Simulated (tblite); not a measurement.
# CH7BNO4Si: the cost of one run

Programs: tblite 0.8.0 and PySCF 2.14.0. All values are calculated, for the isolated system unless a continuum is named. Atoms count from 0, parts from 1.

## 1. The system as given

15 atoms, charge 0, multiplicity 2; geometry: distance geometry start.

## 2. Relaxing the cluster with GFN2-xTB

What the job is given:

```
{"job": {"kind": "relax", "xc": "GFN2-xTB", "basis": "xTB"}, "charge": 0, "multiplicity": 2}
Si    -0.216270     0.340336    -0.377873
O      1.116510     0.348097    -1.424819
B      2.316364     0.167078    -0.583147
O      2.285987    -1.016976     0.261123
O      2.812789     1.395166     0.054886
N     -0.308962    -0.998444     0.763070
O     -1.731869     0.672987    -1.142717
C     -2.721695     0.295042    -0.236484
H      3.071878    -1.595521     0.038765
H      2.102253     2.033351     0.190379
H      0.581931    -1.548750     0.729653
H     -0.410231    -0.577103     1.715114
H     -3.014884    -0.734580    -0.514748
H     -3.550595     0.984599    -0.211729
H     -2.245458     0.201158     0.792258
```

Method: GFN2-xTB geometry optimisation, gas phase.

Run with:

```
OMP_NUM_THREADS=1 python cluster_run.py task.json out
```

The driver reads the jobs from task.json and runs them one after another.

**Question.** How long does this first job take on 1 thread of Arm Neoverse V1, shared host?

About 5 s.
